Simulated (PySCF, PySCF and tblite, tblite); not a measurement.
**C5H9NS: a path driven as rotation about a bond, and NMR exchange**

How fast is rotation about a bond in C5H9NS (`CN(C)/C=C/C=S`), and when do the exchanging lines merge?

Computed with tblite 0.8.0 (tight binding) and PySCF 2.14.0 (DFT, with response routines of our own); each step states its level. Atoms count from 0 throughout.

## (1) The starting structure

16 atoms, charge 0, multiplicity 1; geometry from: force field or distance geometry start.

Bonds of the start (Å): C0–H7 1.09, C0–H8 1.10, C0–H9 1.11, C0–N1 1.46, C2–H10 1.10, C2–H11 1.09, C2–H12 1.11, C3–C4 1.35, C3–H13 1.09, C4–C5 1.49, C4–H14 1.08, C5–H15 1.10, C5–S6 1.68, N1–C2 1.45, N1–C3 1.40.

## (2) GFN2-xTB relaxation, start minimum

Job settings and geometry (Å):

```
{"job": {"xc": "GFN2-xTB", "basis": "xTB", "kind": "relax"}, "charge": 0, "multiplicity": 1}
C     -1.678200    -0.725400    -0.068800
N     -0.737800     0.359000     0.189000
C     -1.297200     1.699200     0.155000
C      0.642500     0.186200     0.082900
C      1.335400    -0.960300    -0.041600
C      2.815500    -1.043000    -0.152500
S      3.942400     0.207000    -0.169900
H     -1.683000    -0.968000    -1.129800
H     -1.429500    -1.622700     0.508600
H     -2.709500    -0.439200     0.222300
H     -1.443500     2.017800    -0.889500
H     -0.662100     2.424200     0.658900
H     -2.283100     1.736300     0.666100
H      1.176600     1.128800     0.142500
H      0.827800    -1.907500    -0.090500
H      3.176000    -2.083600    -0.210400
```

Launch:

```bash
> OMP_NUM_THREADS=1 python ens_run.py task.json out
```

One launch serves the whole session.

Standard output:

```text
step      E/eV     max force
  0    -582.74917    2.360
  1    -582.88567    0.978
  2    -582.93004    0.732
  3    -582.96679    0.527
  4    -582.98148    0.366
  5    -582.99723    0.462
  6    -583.01114    0.440
  7    -583.02384    0.294
  8    -583.03246    0.241
  9    -583.03861    0.210
 10    -583.04335    0.171
 11    -583.04752    0.191
 12    -583.05082    0.173
 13    -583.05350    0.163
 14    -583.05588    0.170
 15    -583.05778    0.119
 16    -583.05908    0.089
 17    -583.05995    0.074
 18    -583.06057    0.079
 19    -583.06116    0.058
 20    -583.06176    0.065
 21    -583.06231    0.064
 22    -583.06276    0.046
 23    -583.06312    0.041
 24    -583.06346    0.045
 25    -583.06381    0.046
 26    -583.06417    0.051
 27    -583.06459    0.063
 28    -583.06517    0.064
 29    -583.06598    0.080
 30    -583.06696    0.084
 31    -583.06796    0.086
 32    -583.06891    0.098
 33    -583.06989    0.090
 34    -583.07080    0.068
 35    -583.07134    0.056
 36    -583.07163    0.039
 37    -583.07190    0.044
 38    -583.07229    0.059
 39    -583.07287    0.077
 40    -583.07352    0.090
 41    -583.07412    0.076
 42    -583.07465    0.050
 43    -583.07514    0.052
 44    -583.07546    0.054
 45    -583.07570    0.041
 46    -583.07586    0.031
 47    -583.07620    0.042
 48    -583.07643    0.050
 49    -583.07687    0.057
 50    -583.07725    0.049
 51    -583.07769    0.055
 52    -583.07818    0.049
 53    -583.07873    0.052
 54    -583.07920    0.056
 55    -583.07958    0.043
 56    -583.07981    0.029
 57    -583.07990    0.043
 58    -583.07998    0.020
 59    -583.08004    0.018
 60    -583.08015    0.016
 61    -583.08019    0.017
 62    -583.08025    0.017
 63    -583.08030    0.016
 64    -583.08038    0.021
 65    -583.08049    0.024
 66    -583.08059    0.021
 67    -583.08066    0.021
 68    -583.08070    0.017
 69    -583.08075    0.016
 70    -583.08078    0.015
 71    -583.08081    0.012
 72    -583.08083    0.009
 73    -583.08084    0.009
 74    -583.08086    0.010
 75    -583.08089    0.011
 76    -583.08091    0.012
 77    -583.08093    0.013
 78    -583.08095    0.014
 79    -583.08098    0.015
 80    -583.08103    0.016
 81    -583.08111    0.020
 82    -583.08120    0.022
 83    -583.08128    0.022
 84    -583.08135    0.018
 85    -583.08140    0.017
 86    -583.08143    0.011
 87    -583.08145    0.014
 88    -583.08147    0.011
 89    -583.08149    0.007
 90    -583.08149    0.006
 91    -583.08150    0.005
 92    -583.08150    0.005
 93    -583.08150    0.005
 94    -583.08151    0.005
 95    -583.08151    0.004
 96    -583.08151    0.003
```

The energy fell by 0.332 eV, and the atoms moved 0.23 Å (root mean square).

## (3) Relaxed scan, rotation

Job settings and geometry (Å):

```
{"job": {"xc": "GFN2-xTB", "basis": "xTB", "coordinate": [["t", [4, 3, 1, 0], 0.25], ["t", [4, 3, 1, 2], 0.25], ["t", [13, 3, 1, 0], 0.25], ["t", [13, 3, 1, 2], 0.25]], "kind": "drive"}, "charge": 0, "multiplicity": 1}
C     -1.622693    -0.721349    -0.096529
N     -0.702585     0.375345     0.078758
C     -1.273081     1.695330     0.132245
C      0.619949     0.188351     0.056817
C      1.291758    -0.989329    -0.104663
C      2.697414    -1.036689    -0.077820
S      3.705361     0.243156     0.153987
H     -1.653269    -1.052459    -1.139036
H     -1.325404    -1.564349     0.527481
H     -2.620953    -0.404810     0.198864
H     -1.812939     1.920228    -0.792667
H     -0.488076     2.435791     0.265762
H     -1.973467     1.772011     0.968162
H      1.224187     1.076322     0.195761
H      0.768404    -1.919513    -0.267617
H      3.157798    -2.009093    -0.227386
```

Standard output:

```text
point  coordinate     E/eV
  0     17.200     -583.04106
  1     31.500     -582.92623
  2     46.000     -582.74208
  3     60.900     -582.51567
  4     76.600     -582.31667
  5     93.300     -582.25193
  6    109.500     -582.38529
  7    124.900     -582.60418
  8    139.700     -582.82156
  9    154.000     -582.98107
 10    168.300     -583.06469
 11    182.600     -583.07083
```

The highest point is number 5, 18.2 kcal/mol above the first.

## (4) Nudged elastic band, leg 1

Changed since step 3:

```diff
@@ -1,2 +1,2 @@
-{"job": {"xc": "GFN2-xTB", "basis": "xTB", "coordinate": [["t", [4, 3, 1, 0], 0.25], ["t", [4, 3, 1, 2], 0.25], ["t", [13, 3, 1, 0], 0.25], ["t", [13, 3, 1, 2], 0.25]], "kind": "drive"}, "charge": 0, "multiplicity": 1}
+{"job": {"xc": "GFN2-xTB", "basis": "xTB", "kind": "neb"}, "charge": 0, "multiplicity": 1}
 C     -1.622693    -0.721349    -0.096529
```

Standard output:

```text
image   E - E0 / eV
  0       0.0000
  1       0.1313
  2       0.5255
  3       0.8384
  4       0.3722
  5       0.0686
  6       0.0000
```

The highest point is number 3, 19.3 kcal/mol above the first.

## (5) Saddle search, leg 1

Job settings and geometry (Å):

```
{"job": {"xc": "GFN2-xTB", "basis": "xTB", "kind": "saddle"}, "charge": 0, "multiplicity": 1}
C     -1.666936    -0.708306     0.491494
N     -0.791440     0.445176     0.600452
C     -1.127365     1.486275    -0.353547
C      0.576559     0.080912     0.585580
C      1.248416    -0.464002    -0.441620
C      2.627120    -0.832787    -0.364900
S      3.648950    -0.430951     0.840692
H     -1.680703    -1.144636    -0.518611
H     -1.338527    -1.470839     1.195546
H     -2.679509    -0.401460     0.751686
H     -1.087948     1.161118    -1.403124
H     -0.443283     2.322259    -0.217672
H     -2.139552     1.826631    -0.134340
H      1.096030     0.252260     1.523842
H      0.741430    -0.690752    -1.371441
H      3.016758    -1.430898    -1.184034
```

Standard output:

```text
step      E/eV     max force
  0    -582.24313   0.0410
  1    -582.24554   0.1084
  2    -582.24408   0.0301
  3    -582.24569   0.0437
  4    -582.24647   0.0687
  5    -582.24670   0.0127
  6    -582.24682   0.0161
  7    -582.24682   0.0000
lowest wavenumbers (cm-1): -343.5 55.3 139.4 155.7 196.2 211.6
```

Point group Cs; 1 imaginary mode, 344i cm⁻¹, carried by H13, C4, H14, C3. Steps downhill from it reached both ends.

## (6) Saddle search, other pyramid

Job settings and geometry (Å):

```
{"job": {"xc": "GFN2-xTB", "basis": "xTB", "kind": "saddle"}, "charge": 0, "multiplicity": 1}
C     -0.996402     1.877471     0.749427
N     -0.795947     0.444717     0.618689
C     -1.549009    -0.306304     1.608098
C      0.576056     0.090195     0.600158
C      1.231594    -0.478913    -0.424866
C      2.619838    -0.814539    -0.384961
S      3.621601    -0.569456     0.877903
H     -0.712325     2.271624     1.736129
H     -0.410056     2.386723    -0.013525
H     -2.051448     2.091087     0.580977
H     -1.297302    -0.040331     2.645180
H     -1.360420    -1.368676     1.463052
H     -2.609396    -0.113754     1.447990
H      1.112817     0.314851     1.516763
H      0.710334    -0.709428    -1.345823
H      3.033171    -1.272230    -1.279493
```

Standard output:

```text
step      E/eV     max force
  0    -582.29522   0.5865
  1    -582.33244   0.0915
  2    -582.33309   0.0365
  3    -582.33337   0.0070
  4    -582.33338   0.0024
lowest wavenumbers (cm-1): -238.7 64.9 113.8 158.0 211.7 216.8
```

Point group Cs; 1 imaginary mode, 239i cm⁻¹, carried by H13, C4, H14, C3. Steps downhill from it reached both ends.

## (7) Shieldings, start: CAM-B3LYP/pcSseg-1

Job settings and geometry (Å):

```
{"job": {"kind": "nmr", "xc": "CAM-B3LYP", "basis": "pcSseg-1", "pop": false}, "charge": 0, "multiplicity": 1}
C     -1.622693    -0.721349    -0.096529
N     -0.702585     0.375345     0.078758
C     -1.273081     1.695330     0.132245
C      0.619949     0.188351     0.056817
C      1.291758    -0.989329    -0.104663
C      2.697414    -1.036689    -0.077820
S      3.705361     0.243156     0.153987
H     -1.653269    -1.052459    -1.139036
H     -1.325404    -1.564349     0.527481
H     -2.620953    -0.404810     0.198864
H     -1.812939     1.920228    -0.792667
H     -0.488076     2.435791     0.265762
H     -1.973467     1.772011     0.968162
H      1.224187     1.076322     0.195761
H      0.768404    -1.919513    -0.267617
H      3.157798    -2.009093    -0.227386
```

Standard output:

```text
coarse grid: 13696 points
cycle   1  E = -648.5425605837  dE =  1.146e+00  |g| = 4.455e-01  |ddm| = 3.580e+00
cycle   2  E = -648.5135494476  dE =  2.901e-02  |g| = 6.473e-01  |ddm| = 1.702e+00
cycle   3  E = -648.6232901747  dE = -1.097e-01  |g| = 5.955e-02  |ddm| = 8.944e-01
cycle   4  E = -648.6244088614  dE = -1.119e-03  |g| = 3.212e-02  |ddm| = 1.338e-01
cycle   5  E = -648.6247152742  dE = -3.064e-04  |g| = 6.265e-03  |ddm| = 5.368e-02
cycle   6  E = -648.6247414893  dE = -2.622e-05  |g| = 3.604e-03  |ddm| = 2.017e-02
cycle   7  E = -648.6247467712  dE = -5.282e-06  |g| = 1.585e-03  |ddm| = 1.027e-02
final grid: 127128 points
cycle   8  E = -648.6805964869  dE = -3.024e-05  |g| = 4.733e-03  |ddm| = 2.048e-02
cycle   9  E = -648.6805960923  dE =  3.946e-07  |g| = 4.964e-03  |ddm| = 8.834e-03
cycle  10  E = -648.6806024056  dE = -6.313e-06  |g| = 7.723e-04  |ddm| = 5.939e-03
cycle  11  E = -648.6806025556  dE = -1.500e-07  |g| = 2.050e-04  |ddm| = 1.031e-03
cycle  12  E = -648.6806025694  dE = -1.377e-08  |g| = 7.228e-05  |ddm| = 4.040e-04
cycle  13  E = -648.6806025712  dE = -1.778e-09  |g| = 3.087e-05  |ddm| = 1.596e-04
cycle  14  E = -648.6806025716  dE = -4.691e-10  |g| = 1.880e-05  |ddm| = 9.562e-05
converged SCF energy = -648.6806025716

GIAO shielding tensors (ppm)
atom      isotropic    diamagn.    paramagn.     s11        s22        s33       span
  0 C      147.533     246.136     -98.603    127.315    131.035    184.249     56.934
  1 N      157.446     331.203    -173.757     70.471    197.155    204.710    134.239
  2 C      138.376     243.909    -105.533    103.870    127.114    184.145     80.275
  3 C       25.035     255.942    -230.907    -67.154     17.209    125.049    192.203
  4 C       72.288     257.359    -185.071    -16.139     76.523    156.480    172.618
  5 C      -53.365     250.675    -304.040   -224.477    -84.937    149.318    373.796
  6 S     -132.735    1056.561   -1189.296   -994.732   -196.424    792.951   1787.684
  7 H       28.934      30.505      -1.570     25.413     26.203     35.188      9.775
  8 H       28.734      31.145      -2.411     24.811     27.164     34.227      9.417
  9 H       29.184      30.044      -0.859     24.582     28.356     34.615     10.032
 10 H       28.514      29.102      -0.588     24.626     26.199     34.716     10.090
 11 H       28.530      29.765      -1.235     24.297     27.600     33.693      9.397
 12 H       28.581      29.144      -0.564     24.617     26.427     34.698     10.081
 13 H       23.209      31.899      -8.690     17.956     23.115     28.557     10.600
 14 H       25.949      34.632      -8.683     22.904     24.312     30.631      7.727
 15 H       21.419      27.355      -5.936     16.840     20.138     27.280     10.441
```

It took 17 s on 1 thread of AMD EPYC 9R45, shared host; peak memory 0.84 GiB.

This run: HOMO -6.84 eV, LUMO -0.59 eV; dipole 6.89 D.

## (8) Shieldings: CAM-B3LYP/pcSseg-1

Job settings and geometry (Å):

```
{"job": {"kind": "nmr", "xc": "CAM-B3LYP", "basis": "pcSseg-1", "pop": false}, "charge": 0, "multiplicity": 1}
C     -0.988549     1.861591     0.725594
N     -0.802699     0.427772     0.571520
C     -1.539169    -0.314691     1.581705
C      0.570499     0.104805     0.633715
C      1.216631    -0.463104    -0.394375
C      2.603932    -0.802631    -0.365216
S      3.614271    -0.563379     0.892800
H     -0.639452     2.234254     1.700442
H     -0.441237     2.375436    -0.063103
H     -2.048900     2.086617     0.621909
H     -1.222182    -0.069267     2.606586
H     -1.391578    -1.380454     1.414335
H     -2.598495    -0.085549     1.476486
H      1.109147     0.331919     1.557490
H      0.669816    -0.681484    -1.301204
H      3.011071    -1.258800    -1.262981
```

Standard output:

```text
coarse grid: 13696 points
cycle   1  E = -648.5385030364  dE =  1.026e+00  |g| = 4.111e-01  |ddm| = 3.588e+00
cycle   2  E = -648.5215765217  dE =  1.693e-02  |g| = 5.422e-01  |ddm| = 1.233e+00
cycle   3  E = -648.5963390087  dE = -7.476e-02  |g| = 6.246e-02  |ddm| = 7.167e-01
cycle   4  E = -648.5971920311  dE = -8.530e-04  |g| = 3.551e-02  |ddm| = 9.088e-02
cycle   5  E = -648.5975263527  dE = -3.343e-04  |g| = 1.269e-02  |ddm| = 5.635e-02
cycle   6  E = -648.5975709671  dE = -4.461e-05  |g| = 3.578e-03  |ddm| = 1.818e-02
cycle   7  E = -648.5975763780  dE = -5.411e-06  |g| = 1.992e-03  |ddm| = 7.669e-03
final grid: 127128 points
cycle   8  E = -648.6537729816  dE = -2.738e-05  |g| = 4.786e-03  |ddm| = 1.844e-02
cycle   9  E = -648.6537716665  dE =  1.315e-06  |g| = 5.435e-03  |ddm| = 9.318e-03
cycle  10  E = -648.6537793546  dE = -7.688e-06  |g| = 6.844e-04  |ddm| = 6.208e-03
cycle  11  E = -648.6537794744  dE = -1.198e-07  |g| = 2.364e-04  |ddm| = 8.214e-04
cycle  12  E = -648.6537794912  dE = -1.681e-08  |g| = 1.066e-04  |ddm| = 4.743e-04
cycle  13  E = -648.6537794944  dE = -3.245e-09  |g| = 3.937e-05  |ddm| = 1.574e-04
cycle  14  E = -648.6537794951  dE = -6.700e-10  |g| = 1.416e-05  |ddm| = 1.117e-04
converged SCF energy = -648.6537794951

GIAO shielding tensors (ppm)
atom      isotropic    diamagn.    paramagn.     s11        s22        s33       span
  0 C      137.730     245.900    -108.171    111.775    118.777    182.636     70.861
  1 N      209.316     321.973    -112.656    159.648    234.145    234.156     74.507
  2 C      137.729     245.900    -108.171    111.773    118.777    182.637     70.864
  3 C       14.097     258.283    -244.185    -76.011      2.342    115.961    191.972
  4 C       47.660     253.467    -205.806    -57.868     60.916    139.933    197.801
  5 C      -76.465     252.755    -329.221   -251.726   -126.331    148.661    400.386
  6 S     -614.459    1055.575   -1670.034  -2201.499   -438.661    796.783   2998.282
  7 H       29.767      29.746       0.021     26.796     27.622     34.883      8.087
  8 H       29.414      30.731      -1.317     25.086     27.445     35.711     10.625
  9 H       29.187      30.021      -0.834     25.387     26.743     35.432     10.045
 10 H       29.767      29.746       0.021     26.796     27.622     34.883      8.087
 11 H       29.414      30.730      -1.316     25.086     27.445     35.711     10.625
 12 H       29.187      30.020      -0.834     25.387     26.742     35.432     10.045
 13 H       24.456      32.552      -8.096     21.401     23.574     28.393      6.992
 14 H       24.464      33.853      -9.390     19.791     23.893     29.707      9.917
 15 H       20.472      27.547      -7.075     15.543     20.110     25.764     10.221
```

Wall time 18 s (1 thread of AMD EPYC 9R45, shared host); peak memory 0.86 GiB.

In short: HOMO -7.58 eV, LUMO -1.61 eV; dipole 2.83 D.

## (9) Single-point energy, saddle of leg 1: CAM-B3LYP/pcSseg-1

Job settings and geometry (Å):

```
{"job": {"kind": "sp", "xc": "CAM-B3LYP", "basis": "pcSseg-1", "pop": false}, "charge": 0, "multiplicity": 1}
C     -1.668532    -0.710766     0.502444
N     -0.795947     0.444717     0.618689
C     -1.115780     1.472972    -0.356230
C      0.576056     0.090195     0.600158
C      1.231594    -0.478913    -0.424866
C      2.619838    -0.814539    -0.384961
S      3.621601    -0.569456     0.877903
H     -1.636002    -1.186730    -0.488535
H     -1.383121    -1.445278     1.253621
H     -2.690373    -0.387720     0.698946
H     -1.050748     1.125154    -1.397589
H     -0.432611     2.310083    -0.222958
H     -2.132299     1.817089    -0.168070
H      1.112817     0.314851     1.516763
H      0.710334    -0.709428    -1.345823
H      3.033171    -1.272230    -1.279493
```

Standard output:

```text
coarse grid: 13696 points
cycle   1  E = -648.5313863027  dE =  1.025e+00  |g| = 4.138e-01  |ddm| = 3.586e+00
cycle   2  E = -648.5116138170  dE =  1.977e-02  |g| = 5.529e-01  |ddm| = 1.298e+00
cycle   3  E = -648.5903025457  dE = -7.869e-02  |g| = 6.344e-02  |ddm| = 7.645e-01
cycle   4  E = -648.5911800743  dE = -8.775e-04  |g| = 3.505e-02  |ddm| = 8.686e-02
cycle   5  E = -648.5915001362  dE = -3.201e-04  |g| = 1.303e-02  |ddm| = 5.400e-02
cycle   6  E = -648.5915468480  dE = -4.671e-05  |g| = 3.613e-03  |ddm| = 1.951e-02
cycle   7  E = -648.5915523783  dE = -5.530e-06  |g| = 1.976e-03  |ddm| = 8.130e-03
final grid: 127128 points
cycle   8  E = -648.6478105344  dE = -2.878e-05  |g| = 5.025e-03  |ddm| = 2.201e-02
cycle   9  E = -648.6478091629  dE =  1.371e-06  |g| = 5.674e-03  |ddm| = 1.018e-02
cycle  10  E = -648.6478174708  dE = -8.308e-06  |g| = 7.130e-04  |ddm| = 6.566e-03
cycle  11  E = -648.6478175995  dE = -1.286e-07  |g| = 2.446e-04  |ddm| = 8.966e-04
cycle  12  E = -648.6478176166  dE = -1.712e-08  |g| = 1.085e-04  |ddm| = 4.722e-04
cycle  13  E = -648.6478176199  dE = -3.297e-09  |g| = 4.040e-05  |ddm| = 1.659e-04
cycle  14  E = -648.6478176206  dE = -6.653e-10  |g| = 1.527e-05  |ddm| = 1.068e-04
converged SCF energy = -648.6478176206
```

Run time: 8.4 s. Hardware: 1 thread of AMD EPYC 9R45, shared host; peak memory 0.67 GiB.

Key values: HOMO -7.58 eV, LUMO -1.65 eV; dipole 3.42 D.

## (10) Kinetics and line shapes

Job settings and geometry (Å):

```
{"job": {"smiles": "CN(C)C=CC=S", "charge": 0, "mult": 1, "motion": "rotation", "what": "enamine", "atoms": [3, 1], "drives": [{"terms": [["t", [4, 3, 1, 0], 0.25], ["t", [4, 3, 1, 2], 0.25], ["t", [13, 3, 1, 0], 0.25], ["t", [13, 3, 1, 2], 0.25]], "by": 180, "n": 12}], "flip": [3, 1], "study": "path", "level": {"kind": "nmr", "xc": "CAM-B3LYP", "basis": "pcSseg-1"}, "fields": [200, 500, 600], "first": 3, "seed": 932, "kind": "path"}, "charge": 0, "multiplicity": 1}
C     -1.622693    -0.721349    -0.096529
N     -0.702585     0.375345     0.078758
C     -1.273081     1.695330     0.132245
C      0.619949     0.188351     0.056817
C      1.291758    -0.989329    -0.104663
C      2.697414    -1.036689    -0.077820
S      3.705361     0.243156     0.153987
H     -1.653269    -1.052459    -1.139036
H     -1.325404    -1.564349     0.527481
H     -2.620953    -0.404810     0.198864
H     -1.812939     1.920228    -0.792667
H     -0.488076     2.435791     0.265762
H     -1.973467     1.772011     0.968162
H      1.224187     1.076322     0.195761
H      0.768404    -1.919513    -0.267617
H      3.157798    -2.009093    -0.227386
```

Standard output:

```text
stationary points (kcal/mol above the start)
  n  kind          group   xTB      DFT    lowest mode
  0  minimum      C1       0.00     0.00      47.7
  1  saddle       Cs      19.25    20.40    -343.5
  2  saddle       Cs      17.25    16.84    -238.7
  3  minimum      C1       0.00     0.00      40.5

GFN2-xTB energies: T/K, barrier G, reaction G (kcal/mol), k forward, k back (1/s)
 150.00    16.54    -0.03   2.52e-12   2.28e-12
 200.00    16.65    -0.04   2.68e-06   2.44e-06
 250.00    16.77    -0.04     0.0115     0.0106
 298.15    16.90    -0.05       2.64       2.43
 350.00    17.04    -0.06        177        163
 400.00    17.18    -0.06   3.71e+03   3.43e+03
 500.00    17.47    -0.08   2.74e+05   2.54e+05

CAM-B3LYP/pcSseg-1 + D3(BJ) energies: T/K, barrier G, reaction G (kcal/mol), k forward, k back (1/s)
 150.00    16.13    -0.03   9.87e-12   8.93e-12
 200.00    16.24    -0.04   7.43e-06   6.77e-06
 250.00    16.36    -0.04     0.0258     0.0236
 298.15    16.49    -0.05        5.1       4.68
 350.00    16.63    -0.06        303        279
 400.00    16.77    -0.06    5.8e+03   5.35e+03
 500.00    17.06    -0.08   3.74e+05   3.46e+05
```

Barriers by level (kcal/mol; entropies in cal/(mol K)). Zero-point and thermal terms come from xTB in every row. ΔG‡ leaves symmetry out; the rate counts one path and all 2 saddles; effective ΔG‡, where given, is the barrier that would give that rate by Eyring's equation alone:

| level | ΔE‡ | with zero-point | ΔH‡ | ΔS‡ | ΔG‡ (298 K) | ΔE of reaction | k at 298 K (1/s) | effective ΔG‡ |
| --- | --- | --- | --- | --- | --- | --- | --- | --- |
| GFN2-xTB | 17.25 | 16.31 | 15.81 | -3.6 | 16.90 | 0.00 | 2.6 | 16.88 |
| CAM-B3LYP/pcSseg-1 + D3(BJ) | 16.84 | 15.91 | 15.40 | -3.6 | 16.49 | 0.00 | 5.1 | 16.49 |

Sites that the driver pairs across this motion, and where their lines would merge (no couplings; faster rotations, inversion at nitrogen or exchange between molecules can average them sooner):

| nucleus | sites: shielding (ppm) | proton frequency (MHz) | spread (Hz) | coalescence (K) | lines at 298 K |
| --- | --- | --- | --- | --- | --- |
| ¹³C | C0: 147.5; C2: 138.4 | 200 | 461 | 369 | 2 |
| ¹³C | C0: 147.5; C2: 138.4 | 500 | 1152 | 385 | 2 |
| ¹³C | C0: 147.5; C2: 138.4 | 600 | 1382 | 388 | 2 |
| ¹H | H7, H8, H9: 28.95; H10, H11, H12: 28.54 | 200 | 82 | 342 | 2 |
| ¹H | H7, H8, H9: 28.95; H10, H11, H12: 28.54 | 500 | 205 | 356 | 2 |
| ¹H | H7, H8, H9: 28.95; H10, H11, H12: 28.54 | 600 | 246 | 359 | 2 |

(Part 1 of 2 ends here.)
